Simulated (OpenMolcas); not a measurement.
# A workflow on N

Wanted: a series of 9 runs (ROHF/6-31G*, CASSCF(5,4)/6-31G*, CASPT2(5,4)/6-31G*, CASPT2[IPEA 0](5,4)/6-31G*, SC-NEVPT2(5,4)/6-31G*, PC-NEVPT2(5,4)/6-31G*, MC-PDFT[tPBE](5,4)/6-31G*, MC-PDFT[ftPBE](5,4)/6-31G*, and more) of N. 

The results are computed with OpenMolcas 26.06.

88 further runs of the same task are left out: 88 set aside as unsound or not needed.

## (1) A single-point energy at ROHF/6-31G(d) (spherical functions) (run 1)

Contents of step1.input:

```
* N Hartree-Fock
>>> EXPORT MOLCAS_PRINT=2

&GATEWAY
  BasLib = $CurrDir
  Coord
  1
  bohr
  N      0.00000000     0.00000000     0.00000000
  Basis = 6-31Gs
  Group = NoSym

&SEWARD

&SCF
  UHF
  Spin = 4
  PrOrbitals = 1 1

&RASSCF
  FileOrb = $Project.UnaOrb
  Spin = 4
  Nactel = 3 0 0
  Inactive = 2
  Ras2 = 3
  OutOrbitals = Canonical
  OrbListing = Few
```

The basis set 6-31G* is read from a file made from the Basis Set Exchange's data (not shown).

Started as:

```bash
$ export MOLCAS_MEM=1860
$ pymolcas step1.input > step1.log
```

Standard output:

```text
--- Start Module: gateway ---
[...]
--- Stop Module: gateway /rc=_RC_ALL_IS_WELL_ ---
[...]
      Basis functions           14
[...]
--- Start Module: scf ---
[...]
       Convergence after   9 Iterations
[...]
::    Total SCF energy                                -54.3850076926
[...]
      Total spin, S                                     1.5011482200
[...]
--- Stop Module: scf /rc=_RC_ALL_IS_WELL_ ---
--- Start Module: rasscf ---
[...]
      Number of active orbitals                  3
[...]
      Spin quantum number                      1.5
[...]
      Active orbitals                            3
[...]
      Number of CSFs                             1
[...]
      Number of root(s) required                 1
[...]
      Convergence after  6 iterations
[...]
      printout of CI-coefficients larger than  0.05 for root  1
      energy=     -54.382051
      conf/sym  111     Coeff  Weight
             1  uuu   1.00000 1.00000
      Natural orbitals and occupation numbers for root  1
      sym 1:   1.000000   1.000000   1.000000
      ************************************************************************************************************************
      *                                                    Final results                                                     *
[...]
::    RASSCF root number  1 Total energy:    -54.38205111
[...]
      Total electronic charge=    7.000000
      Total            charge=   -0.000000
[...]
      Dipole Moment (debye):
      Origin of the operator (angstrom)=    0.0000    0.0000    0.0000
                   X=  1.7157E-16               Y= -9.2161E-17               Z= -1.6280E-16           Total=  2.5383E-16
      Quadrupole Moment (debye*angstrom):
[...]
--- Stop Module: rasscf /rc=_RC_ALL_IS_WELL_ ---
[...]
```

It took 1.3 s on 1 thread of Intel Xeon 6975P-C (Granite Rapids), shared host; peak memory 0.37 GiB.

## (2) The N atom: a single-point energy at CASSCF(5,4)/6-31G(d) (spherical functions) (run 2)

Contents of step2.inp:

```
* N CASSCF

&GATEWAY
  BASLIB = $CurrDir
  COORD
  1
  bohr
  N      0.00000000     0.00000000     0.00000000
  BASIS = 6-31Gs
  GROUP = NoSym

&SEWARD

&RASSCF
  FILEORB = $CurrDir/step1.RasOrb
  SPIN = 4
  NACTEL = 5 0 0
  INACTIVE = 1
  RAS2 = 4
  ORBLISTING = Few
```

The basis set 6-31G* is read from a file made from the Basis Set Exchange's data (not shown).

Run the same way, it converges to -54.38205 Eh (log not shown).

Runs 3 to 7 aren't shown in full; the table further down has their settings and results.

## (3) The N atom: the energy at MC-PDFT[ftPBE](5,4)/6-31G(d) (spherical functions) (run 8)

Contents of step8.inp:

```
>>> EXPORT MOLCAS_PRINT=2

&GATEWAY
  BasLib = $CurrDir
  Coord
  1
  bohr
  N      0.00000000     0.00000000     0.00000000
  Basis = 6-31Gs
  Group = NoSym

&SEWARD

&RASSCF
  FileOrb = $CurrDir/step2.RasOrb
  Spin = 4
  Nactel = 5 0 0
  Inactive = 1
  Ras2 = 4
  OrbListing = Few

&MCPDFT
  KSDFT = FT:PBE
```

The basis set 6-31G* is read from a file made from the Basis Set Exchange's data (not shown).

Started as:

```bash
$ export MOLCAS_MEM=1860
$ pymolcas step8.inp > step8.log
```

Standard output:

```text
--- Start Module: gateway ---
[...]
--- Stop Module: gateway /rc=_RC_ALL_IS_WELL_ ---
[...]
      Basis functions           14
[...]
--- Start Module: rasscf ---
[...]
      Number of active orbitals                  4
[...]
      Spin quantum number                      1.5
[...]
      Active orbitals                            4
[...]
      Number of CSFs                             4
[...]
      Number of root(s) required                 1
[...]
 ###    WARNING: Problems in orbital optimization.                           ###
 ###############################################################################
  Warning: In symmetry  1, orbital p=   2 has diagonal density matrix element D(p,p) close to two. (2 - D(p,p))=  0.000000E+00
[...]
 ###    WARNING: Problems in orbital optimization.                           ###
 ###############################################################################
  Warning: In symmetry  1, orbital p=   2 has diagonal density matrix element D(p,p) close to two. (2 - D(p,p))=  0.000000E+00
[...]
 ###    WARNING: Problems in orbital optimization.                           ###
 ###############################################################################
  Warning: In symmetry  1, orbital p=   2 has diagonal density matrix element D(p,p) close to two. (2 - D(p,p))=  0.000000E+00
[...]
      Convergence after  4 iterations
[...]
      printout of CI-coefficients larger than  0.05 for root  1
      energy=     -54.382051
      conf/sym  1111     Coeff  Weight
             1  2uuu   1.00000 1.00000
      Natural orbitals and occupation numbers for root  1
      sym 1:   2.000000   1.000000   1.000000   1.000000
      ************************************************************************************************************************
      *                                                    Final results                                                     *
[...]
::    RASSCF root number  1 Total energy:    -54.38205111
[...]
      Total electronic charge=    7.000000
      Total            charge=   -0.000000
[...]
      Dipole Moment (debye):
      Origin of the operator (angstrom)=    0.0000    0.0000    0.0000
                   X=  1.2679E-13               Y=  3.0163E-14               Z= -6.1936E-14           Total=  1.4429E-13
      Quadrupole Moment (debye*angstrom):
[...]
--- Stop Module: rasscf /rc=_RC_ALL_IS_WELL_ ---
--- Start Module: mcpdft ---
[...]
::    MCPDFT root number  1 Total energy:    -54.52217566
--- Stop Module: mcpdft /rc=_RC_ALL_IS_WELL_ ---
[...]
```

Run time: 1.1 s. Hardware: 1 thread of Intel Xeon 6975P-C (Granite Rapids), shared host; peak memory 0.37 GiB.

## (4) The N atom: a single-point energy at MRCI(5,4)/6-31G(d) (spherical functions) (run 9)

Contents of step9.input:

```
* N MRCI
&GATEWAY
BasLib = $CurrDir
Coord
1
bohr
N      0.00000000     0.00000000     0.00000000
Basis = 6-31Gs
Group = NoSym
&SEWARD
&RASSCF
FileOrb = $CurrDir/step2.RasOrb
Spin = 4
Nactel = 5 0 0
Inactive = 1
Ras2 = 4
OrbListing = Few
&MOTRA
LumOrb
Frozen = 1
&GUGA
Electrons = 5
Spin = 4
Inactive = 0
Active = 4
CIAll = 1
&MRCI
SDCI
```

The basis set 6-31G* is read from a file made from the Basis Set Exchange's data (not shown).

Run the same way, it converges to -54.47075 Eh (log not shown).

## (5) The series

| run | level | active rule | inactive | energy (Eh) | dipole moment (D) of the reference | wall time |
| --- | --- | --- | --- | --- | --- | --- |
| 1 | ROHF/6-31G* (spherical functions) | – | – | -54.382051 | 0.00 | 1.3 s |
| 2 | CASSCF(5,4)/6-31G* (spherical functions) | full valence | 1 | -54.382051 | 0.00 | 1 s |
| 3 | CASPT2(5,4)/6-31G* (spherical functions) | full valence | 1 | -54.458744 | 0.00 | 1 s |
| 4 | CASPT2[IPEA 0](5,4)/6-31G* (spherical functions) | full valence | 1 | -54.465016 | 0.00 | 1 s |
| 5 | SC-NEVPT2(5,4)/6-31G* (spherical functions) | full valence | 1 | -54.453739 | 0.00 | 1 s |
| 6 | PC-NEVPT2(5,4)/6-31G* (spherical functions) | full valence | 1 | -54.453800 | 0.00 | 1.1 s |
| 7 | MC-PDFT[tPBE](5,4)/6-31G* (spherical functions) | full valence | 1 | -54.509831 | 0.00 | 1.1 s |
| 8 | MC-PDFT[ftPBE](5,4)/6-31G* (spherical functions) | full valence | 1 | -54.522176 | 0.00 | 1.1 s |
| 9 | MRCI(5,4)/6-31G* (spherical functions) | full valence | 1 | -54.470752 | 0.00 | 1.1 s |

## (6) Summary of results

```
                                     quantity         value
                  N atom, run 9: total energy  -54.47075 Eh
N atom, run 9: dipole moment (CASSCF density)        0.00 D
```

In words: Below the ROHF energy at the same shape and in the same basis (6-31G*): CASSCF(5,4) +0.0 mEh; CASPT2(5,4) -76.7 mEh; CASPT2[IPEA 0](5,4) -83.0 mEh; SC-NEVPT2(5,4) -71.7 mEh; PC-NEVPT2(5,4) -71.7 mEh; MRCI(5,4) -88.7 mEh. Active-space methods hold only the correlation inside their space unless a perturbation or CI step follows. All runs together took 9.8 s, the longest 1.3 s.
